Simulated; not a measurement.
# k/2H: the cell at several levels of theory

This is a trial cell built on a prototype, not taken from a measured structure, and it needn't be the compound's ground state.

Program: an electronic-structure code. PAW datasets, plane waves, zero pressure. Computed, not measured; no magnetism was allowed, and the structure may never have been made.

## (1) The system as given

It is orthorhombic, Pmmn (No. 59); a = 3.284 Å, b = 13.587 Å, c = 5.688 Å in the conventional setting, 21.15 Å³ an atom. Around W lie 6 Se at 2.51 Å; around Se lie 1 Mo at 2.51 Å and 2 W at 2.51 Å; around Mo lie 6 Se at 2.51 Å; around Se lie 1 W at 2.51 Å and 2 Mo at 2.51 Å.

Structure file:

```
W Se Mo
1.0
     3.28372    0.00000    0.00000
     0.00000   13.58733    0.00000
     0.00000    0.00000    5.68756
W Se Mo
2 8 2
Direct
  0.50000 0.50000 0.58333
  0.00000 0.00000 0.41667
  0.00000 0.62100 0.41667
  0.50000 0.12100 0.58333
  0.00000 0.37900 0.41667
  0.50000 0.87900 0.58333
  0.50000 0.62100 0.91667
  0.00000 0.12100 0.08333
  0.50000 0.37900 0.91667
  0.00000 0.87900 0.08333
  0.00000 0.50000 0.08333
  0.50000 0.00000 0.91667
```

## (2) Relaxation with PBE-D3(BJ)

Contents of input.yaml:

```yaml
crystal:
  lattice:
    - [3.28371547, 0.0, 0.0]
    - [0.0, 13.58732707, 0.0]
    - [0.0, 0.0, 5.68756203]
  atoms:
    - { symbol: W, position: [0.5, 0.5, 0.58333333] }
    - { symbol: W, position: [0.0, 0.0, 0.41666667] }
    - { symbol: Se, position: [0.0, 0.62100079, 0.41666666] }
    - { symbol: Se, position: [0.5, 0.12100079, 0.58333334] }
    - { symbol: Se, position: [0.0, 0.37899921, 0.41666666] }
    - { symbol: Se, position: [0.5, 0.87899921, 0.58333334] }
    - { symbol: Mo, position: [0.0, 0.5, 0.08333333] }
    - { symbol: Mo, position: [0.5, 0.0, 0.91666666] }
    - { symbol: Se, position: [0.5, 0.62100079, 0.91666666] }
    - { symbol: Se, position: [0.0, 0.12100079, 0.08333334] }
    - { symbol: Se, position: [0.5, 0.37899921, 0.91666666] }
    - { symbol: Se, position: [0.0, 0.87899921, 0.08333334] }
kpoints:
  mp_grid: { grid: [8, 2, 4] }
hamiltonian:
  xc: pbe
  dispersion: d3bj
scf:
  occupations: { method: fermi_dirac, width: 0.02 }
relax:
  f_tol: 0.005
  cell: {}
output:
  write_density: true
  write_potential: true
  elf: true
  volumetric_format: npy
```

Output, shortened:

```text
[...]
Pseudopotentials: kind: paw
Pseudopotential: W, paw, valence charge 14, recommended cutoff 420 eV (normal), W.paw
Pseudopotential: Se, paw, valence charge 16, recommended cutoff 420 eV (normal), Se.paw
Pseudopotential: Mo, paw, valence charge 14, recommended cutoff 420 eV (normal), Mo.paw
Functional definition: PBE
[...]
Crystal: 12 atoms, lattice volume = 253.761 Å³
Basis set: ecut = 420 eV, 4985 PW (Γ), exchange–correlation on 48×192×80 points (8 copies of the dense FFT grid, shifted against one another)
Bands: 111, of which v1, the nominal top of the filled ones, is band 92 counted from 1 (91 counted from 0)
Symmetry: 8 space group operations
Space group: Pmmn (ITA 59), of the structure as read, at distance tolerance 6.3e-5 Å
k-points: 30 of 64
[...]
SCF iter   1: F=—  HF=-74446.925584 eV  |F-HF|=—  |Δ(HF+E_count)|=         —  Δρ=4.97e-3  dr2=4.31e-2  ethr=1.77e-3  ⟨swp⟩=6.0  Hψ=11516  notcnv=0  defer=20
[...]
relax step   1: F+E_penalty+E_count = -74446.94895504 eV  Δ(F+E_penalty+E_count) = +0.000e0 eV  max|allowed force component| = 7.471e-1 eV/Å  Δτ_max = 0.0000 Å  P = +2.104 GPa  Ω = 253.761 Å³  (8 SCF iters, dr2 threshold 1.00e-7 eV, accepted)
[...]
        0.000000      -0.004040       0.000000
       -0.000000       0.000000      -0.002012
  P = ⅓ Tr σ = -0.0016 GPa (-0.016 kbar)
--- Band table (eV; the first three rows and the last of 30) ---
[...]
--- Relaxed structure (6 steps of the walk, 6 accepted, 1 SCFs on fresh bases) ---
  F+E_penalty+E_count = -74447.20250925 eV   max|allowed force component| = 2.198e-4 eV/Å   (the final SCF, on the basis selected at the relaxed cell)
  cell:  # Å, volume = 237.6143 Å³
    - [3.278647946302188, 2.1008615314386807e-33, 7.991361186408382e-34]
    - [1.1586250884337418e-32, 12.758727342476908, 8.67997708118615e-33]
    - [1.3841443592502265e-33, 3.6333789430318444e-33, 5.680289178074742]
  atoms:
    - { symbol: W, position: [0.5, 0.5, 0.5843676889098458] }
    - { symbol: W, position: [-1.5524169315894924e-33, 1.4895086023025274e-19, 0.41563231109015425] }
    - { symbol: Se, position: [-2.8024132069856763e-33, 0.6314877453018277, 0.4162449050282986] }
    - { symbol: Se, position: [0.5, 0.1314877453018277, 0.5837550949717015] }
    - { symbol: Se, position: [3.062676089819127e-33, 0.36851225469817234, 0.4162449050282986] }
    - { symbol: Se, position: [0.5, 0.8685122546981724, 0.5837550949717015] }
    - { symbol: Mo, position: [6.702702677555678e-33, 0.5, 0.08237867260980428] }
    - { symbol: Mo, position: [0.5, 1.4895086023025298e-19, 0.9176213273901959] }
    - { symbol: Se, position: [0.5, 0.6316256471566155, 0.9169834008548283] }
    - { symbol: Se, position: [-1.629402179079629e-33, 0.13162564715661557, 0.08301659914517166] }
    - { symbol: Se, position: [0.5, 0.36837435284338443, 0.9169834008548283] }
    - { symbol: Se, position: [-3.8581319056152025e-33, 0.8683743528433846, 0.08301659914517166] }
```

It took 24 s on 1 × NVIDIA H100 80GB HBM3 with 2 threads of AMD EPYC 7R13 (Zen 3), shared host; peak host memory 1.3 GiB.

The path of the relaxation:

```
step  energy change (meV/atom)  largest force (eV/Å)  pressure (GPa)  volume (Å³/atom)
   1                       0.0                0.7471            2.10            21.147
   2                      -4.1                0.7159           -1.00            19.418
   3                     -20.9                0.1076           -0.62            19.919
   4                     -21.3                0.0105            0.07            19.750
   5                     -21.3                0.0052            0.00            19.799
   6                     -21.3                0.0002            0.00            19.801
   7                     -21.1                0.0002            0.00            19.801
```

Step 7 solves the same cell on a plane-wave basis chosen anew, so the energy can jump there without a move.

The table lists every geometry solved, with passes on a fresh basis, whose energies don't compare exactly with the rows above.

|  | before | after | change |
| --- | --- | --- | --- |
| a (Å) | 3.284 | 3.279 | -0.15 % |
| b (Å) | 13.587 | 12.759 | -6.10 % |
| c (Å) | 5.688 | 5.680 | -0.13 % |
| volume (Å³/atom) | 21.147 | 19.801 | -6.36 % |
| shortest distance (Å) | 2.509 | 2.528 | +0.73 % |
| space group | Pmmn | Pmmn | same |

Density in a lattice plane of the grid's cell (edges 12.76 and 5.68 Å, at 0.000 of the third edge), which holds W and Se and Mo.

Ten even steps from '0' (0.02 e/Å³) to '9' (26.20 e/Å³):
```
000000000000000000000000
000000000000000000000000
000000000000000000000000
100000000300000300000000
110000002900000920000001
000000000000000000000000
000920000001210000002900
000200000000200000000200
```
Columns run along the first of these edges and rows up along the second, over one cell in 24 and 8 even steps from the bottom left corner. Atoms in the plane (fractional): W at (0.00, 0.42), Se at (0.63, 0.42), Se at (0.37, 0.42), Mo at (0.50, 0.08), Se at (0.13, 0.08), Se at (0.87, 0.08).

ELF in the same plane.

Ten even steps from ' ' (0.01) to '@' (0.87):
```
==--++****--      ......::......      --****++--
++::..              ..--++--..              ..::
::......      --****++======++****--      ......
##**::::..  ::@@%%++##++::++##++%%@@::  ..::::**
::##::::..  --@@##::##++..++##::##@@--  ..::::##
----##%%%%++  ++%%%%##------##%%%%++  ++%%%%##--
::++##::##@@--  ..::::%%++%%::::..  --@@##::##++
::++%%**@@@@::  ..::::##%%##::::..  ::@@@@**%%++
```
Columns run along the first of these edges and rows up along the second, over one cell in 24 and 8 even steps from the bottom left corner. Atoms in the plane (fractional): W at (0.00, 0.42), Se at (0.63, 0.42), Se at (0.37, 0.42), Mo at (0.50, 0.08), Se at (0.13, 0.08), Se at (0.87, 0.08).

Both are smooth fields of the valence electrons: close to the nuclei they are not physical.

Outside the cores ELF peaks at 0.89 beside Se, off the lines to its neighbours, 0.9 Å from Se; 0.79 on the Se–Mo line, 0.8 Å from Se; 0.79 on the Se–W line, 0.9 Å from Se.

[end of part 1 of 2]
